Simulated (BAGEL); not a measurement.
# GeS (germanium sulfide): levels of theory compared

Aim: a comparison of 6 runs (HF/STO-3G, HF/3-21G, HF/aug-cc-pVTZ, B3LYP/aug-cc-pVTZ, CASPT2(10,8)/6-31G*, FCI/STO-3G) of GeS (germanium sulfide). 

The calculation is run with BAGEL 1.2.2.

12 further runs of the same task are left out: 2 that didn't finish, 10 set aside as unsound or not needed.

## Step 1: The molecule

GeS: 2 atoms, total charge 0, spin state singlet. SMILES: `[S+]#[Ge-]`. The S1–Ge2 distance was set to 3.018 Å, away from the relaxed value.

Bond lengths: S1–Ge2 3.018 Å.

## Step 2: A single-point energy at HF/STO-3G (density fitting with qzvpp-jkfit) (run 1)

File job.json:

```json
{ "bagel": [

{
  "title": "molecule",
  "basis": "sto-3g",
  "df_basis": "qzvpp-jkfit",
  "angstrom": true,
  "geometry": [
    { "atom": "S", "xyz": [       0.000000,       0.000000,      -1.006014 ] },
    { "atom": "Ge", "xyz": [       0.000000,       0.000000,       2.012086 ] }
  ]
},

{ "title": "hf" },

{ "title": "print", "file": "orbitals.molden", "orbitals": true }

]}
```

The run is started by

```bash
$ BAGEL_NUM_THREADS=1 BAGEL job.json > job.out
```

The log of the run:

```text
* using 1 threads per process

  ===============================================================
  ===============================================================

  *** Geometry ***

  { "atom" : "S", "xyz" : [      0.000000,      0.000000,     -1.901091 ] },
  { "atom" : "Ge", "xyz" : [      0.000000,      0.000000,      3.802291 ] },

  Number of auxiliary basis functions:      394

  Since a DF basis is specified, we compute 2- and 3-index integrals:
    o Being stored without compression. Storage requirement is 0.002 GB

  Number of basis functions:       27
  Number of electrons      :       48

    * METHOD: MOLECULE                             0.15

  *** RHF ***

  === Nuclear Repulsion ===
    89.7712905017

      * DIIS with orbital gradients will be used.

  === RHF iteration (sto-3g) ===
      0      -2444.05725734          0.02470617           0.02
      1      -2440.50503541          0.05555256           0.02
      2      -2444.26881352          0.02572271           0.02
      3      -2444.15505032          0.02596585           0.02
      4      -2444.17387994          0.02601265           0.02
      5      -2444.19361743          0.02605747           0.02
      6      -2444.23036627          0.02595715           0.02
      7      -2444.59492343          0.01087929           0.02
      8      -2444.63802180          0.00471175           0.02
      9      -2444.64545517          0.00279190           0.02
     10      -2444.65045335          0.00047008           0.02
     11      -2444.65073964          0.00007870           0.02
     12      -2444.65074418          0.00003659           0.02
     13      -2444.65074512          0.00001061           0.02
     14      -2444.65074521          0.00000083           0.02
     15      -2444.65074521          0.00000010           0.02
     16      -2444.65074521          0.00000001           0.02
    * SCF iteration converged.

    * Permanent dipole moment:
           (   -0.000000,     0.000000,    -1.405430) a.u.

    * METHOD: HF                                   0.44

    * METHOD: PRINT                                0.00

  ===============================================================
```

It took 0.74 s on 1 thread of Arm Neoverse N1, shared host.

## Step 3: A single-point energy at HF/3-21G (density fitting with qzvpp-jkfit) (run 2)

File input.json:

```json
{ "bagel": [

{
  "title": "molecule",
  "basis": "3-21g",
  "df_basis": "qzvpp-jkfit",
  "angstrom": true,
  "geometry": [
    { "atom": "S", "xyz": [       0.000000,       0.000000,      -1.006014 ] },
    { "atom": "Ge", "xyz": [       0.000000,       0.000000,       2.012086 ] }
  ]
},

{
  "title": "hf"
},

{
  "title": "print",
  "file": "orbitals.molden",
  "orbitals": true
}

]}
```

The run is started by

```bash
$ BAGEL_NUM_THREADS=1 BAGEL input.json > input.out
```

The log of the run:

```text
* using 1 threads per process

  ===============================================================
  ===============================================================

  *** Geometry ***

  { "atom" : "S", "xyz" : [      0.000000,      0.000000,     -1.901091 ] },
  { "atom" : "Ge", "xyz" : [      0.000000,      0.000000,      3.802291 ] },

  Number of auxiliary basis functions:      394

  Since a DF basis is specified, we compute 2- and 3-index integrals:
    o Being stored without compression. Storage requirement is 0.004 GB

  Number of basis functions:       35
  Number of electrons      :       48

    * METHOD: MOLECULE                             0.15

  *** RHF ***

  === Nuclear Repulsion ===
    89.7712905017

      * DIIS with orbital gradients will be used.

  === RHF iteration (3-21g) ===
      0      -2460.44994787          0.02695636           0.03
      1      -2457.58418448          0.08642082           0.03
      2      -2460.74051011          0.01250141           0.02
      3      -2460.73818505          0.01379527           0.03
      4      -2460.73781773          0.01398411           0.02
      5      -2460.74303814          0.01328750           0.03
      6      -2460.78191804          0.00517476           0.03
      7      -2460.78910982          0.00026501           0.03
      8      -2460.78912213          0.00019390           0.03
      9      -2460.78914413          0.00015405           0.03
     10      -2460.78918379          0.00002472           0.03
     11      -2460.78918466          0.00000192           0.03
     12      -2460.78918466          0.00000055           0.03
     13      -2460.78918466          0.00000012           0.03
     14      -2460.78918466          0.00000003           0.03
     15      -2460.78918466          0.00000000           0.03
    * SCF iteration converged.

    * Permanent dipole moment:
           (   -0.000000,    -0.000000,    -2.624709) a.u.

    * METHOD: HF                                   0.54

    * METHOD: PRINT                                0.01

  ===============================================================
```

It took 0.84 s on 1 thread of Arm Neoverse N1, shared host.

Runs 3 to 4 aren't shown in full; the table further down has their settings and results.

## Step 4: The energy at CASPT2(10,8)/6-31G(d) (density fitting with qzvpp-jkfit, spherical functions) (run 5)

File calc.json:

```json
{ "bagel" : [

{
  "title" : "molecule",
  "basis" : "6-31gs.json",
  "df_basis" : "qzvpp-jkfit",
  "angstrom" : true,
  "geometry" : [
    { "atom" : "S", "xyz" : [       0.000000,       0.000000,      -1.006014 ] },
    { "atom" : "Ge", "xyz" : [       0.000000,       0.000000,       2.012086 ] }
  ]
},

{
  "title" : "hf"
},

{
  "title" : "casscf",
  "nstate" : 1,
  "nact" : 8,
  "nclosed" : 19,
  "maxiter" : 200,
  "natocc" : true
},

{
  "title" : "print",
  "file" : "orbitals.molden",
  "orbitals" : true
},

{
  "title" : "smith",
  "method" : "caspt2",
  "ms" : true,
  "xms" : true,
  "sssr" : true,
  "shift" : 0.0,
  "ncore" : 14
}

]}
```

The basis set 6-31G* is read from a file made from the Basis Set Exchange's data (not shown).

The run is started by

```bash
$ BAGEL_NUM_THREADS=1 BAGEL calc.json > calc.out
```

The log of the run:

```text
* using 1 threads per process

  ===============================================================
  ===============================================================

  *** Geometry ***

  { "atom" : "S", "xyz" : [      0.000000,      0.000000,     -1.901091 ] },
  { "atom" : "Ge", "xyz" : [      0.000000,      0.000000,      3.802291 ] },

  Number of auxiliary basis functions:      394

  Since a DF basis is specified, we compute 2- and 3-index integrals:
    o Being stored without compression. Storage requirement is 0.008 GB

  Number of basis functions:       50
  Number of electrons      :       48

    * METHOD: MOLECULE                             0.21

  *** RHF ***

  === Nuclear Repulsion ===
    89.7712905017

      * DIIS with orbital gradients will be used.

[... 6 lines left out ...]
    * SCF iteration converged.
[... 1 line left out ...]
    * Permanent dipole moment:
[... 22 lines left out ...]
    * Second-order optimization converged. *
[... 69 lines left out ...]
     * ci vector, state   0, <S^2> = -0.0000
[... 25 lines left out ...]
    * METHOD: CASSCF                               4.31

    * METHOD: PRINT                                0.01

  === SMITH program ===

    * freezing 14 orbitals

    * Approximate memory requirement for SMITH calulation per MPI process:
      o Storage requirement for T-amplitude, lambda, and residual is 0.00 GB
      o Storage requirement for MO integrals is 0.00 GB
    * Calculating and saving rdm4f

    * Zeroth order energy : state  0       -4.4771519559

    * CASPT2 iteration is performed using redundant basis

      ---- iteration ----

        0    -0.29375604     0.00307994      0.13
        1    -0.29405524     0.00018128      0.13
        2    -0.29405711     0.00001206      0.13
        3    -0.29405712     0.00000120      0.13
        4    -0.29405712     0.00000010      0.14

      -------------------

    * CASPT2 energy : state  0    -2472.8704949316
        reference weight              0.9177619891

    * METHOD: SMITH                                2.20

  ===============================================================
```

It took 7.8 s on 1 thread of Arm Neoverse N1, shared host; peak memory 0.21 GiB.

## Step 5: The energy at FCI/STO-3G (density fitting with qzvpp-jkfit) (run 6)

File fci.json:

```json
{ "bagel" : [

{
  "title" : "molecule",
  "basis" : "sto-3g",
  "df_basis" : "qzvpp-jkfit",
  "angstrom" : "true",
  "geometry" : [
    { "atom" : "S", "xyz" : [    0.000000,    0.000000,   -1.006014 ] },
    { "atom" : "Ge", "xyz" : [    0.000000,    0.000000,    2.012086 ] }
  ]
},
{ "title" : "hf" },
{ "title" : "fci", "nstate" : 1, "ncore" : 14 }

]}
```

The run is started by

```bash
$ BAGEL_NUM_THREADS=1 BAGEL fci.json > fci.out
```

The log of the run:

```text
* using 1 threads per process

  ===============================================================
  ===============================================================

  *** Geometry ***

  { "atom" : "S", "xyz" : [      0.000000,      0.000000,     -1.901091 ] },
  { "atom" : "Ge", "xyz" : [      0.000000,      0.000000,      3.802291 ] },

  Number of auxiliary basis functions:      394

  Since a DF basis is specified, we compute 2- and 3-index integrals:
    o Being stored without compression. Storage requirement is 0.002 GB

  Number of basis functions:       27
  Number of electrons      :       48

    * METHOD: MOLECULE                             0.15

  *** RHF ***

  === Nuclear Repulsion ===
    89.7712905017

      * DIIS with orbital gradients will be used.

[... 6 lines left out ...]
    * SCF iteration converged.
[... 1 line left out ...]
    * Permanent dipole moment:
[... 45 lines left out ...]
     * ci vector, state   0, <S^2> = -0.0000
[... 27 lines left out ...]
    * METHOD: FCI                                  5.68

  ===============================================================
```

It took 6.6 s on 1 thread of Arm Neoverse N1, shared host; peak memory 0.19 GiB.

## Step 6: All runs side by side

| run | level | iteration cap | active rule | energy (Eh) | dipole moment (D) | HOMO energy (eV) | LUMO energy (eV) | wall time |
| --- | --- | --- | --- | --- | --- | --- | --- | --- |
| 1 | HF/STO-3G (density fitting with qzvpp-jkfit) | – | – | -2444.650745 | 3.57 | -4.03 | 4.21 | 0.74 s |
| 2 | HF/3-21G (density fitting with qzvpp-jkfit) | – | – | -2460.789185 | 6.67 | -8.18 | -1.21 | 0.84 s |
| 3 | HF/aug-cc-pVTZ (density fitting with qzvpp-jkfit) | – | – | -2472.811708 | 6.90 | -8.46 | -1.41 | 2.7 s |
| 4 | B3LYP/aug-cc-pVTZ (density fitting with qzvpp-jkfit) | – | – | -2475.206011 | 5.65 | -6.20 | -4.34 | 17 s |
| 5 | CASPT2(10,8)/6-31G* (density fitting with qzvpp-jkfit, spherical functions) | 200 | valence | -2472.870495 | – | – | – | 7.8 s |
| 6 | FCI/STO-3G (density fitting with qzvpp-jkfit) | – | – | -2444.781855 | – | – | – | 6.6 s |

## Step 7: What came out

```
           quantity           value
run 6: total energy  -2444.78186 Eh
```

In words: Against full CI in this basis: HF +131.1 mEh. Over runs 1, 2, 3, 4 the dipole moment (its size) runs from 3.57 D (HF/STO-3G) to 6.90 D (HF/aug-cc-pVTZ). Over runs 1, 2, 3, 4 the HOMO–LUMO gap runs from 1.86 eV (B3LYP/aug-cc-pVTZ) to 8.24 eV (HF/STO-3G). The two ends differ in method and basis. In runs 1, 6 the basis is minimal, so the values are rough. All runs together took 35 s, the longest 17 s.
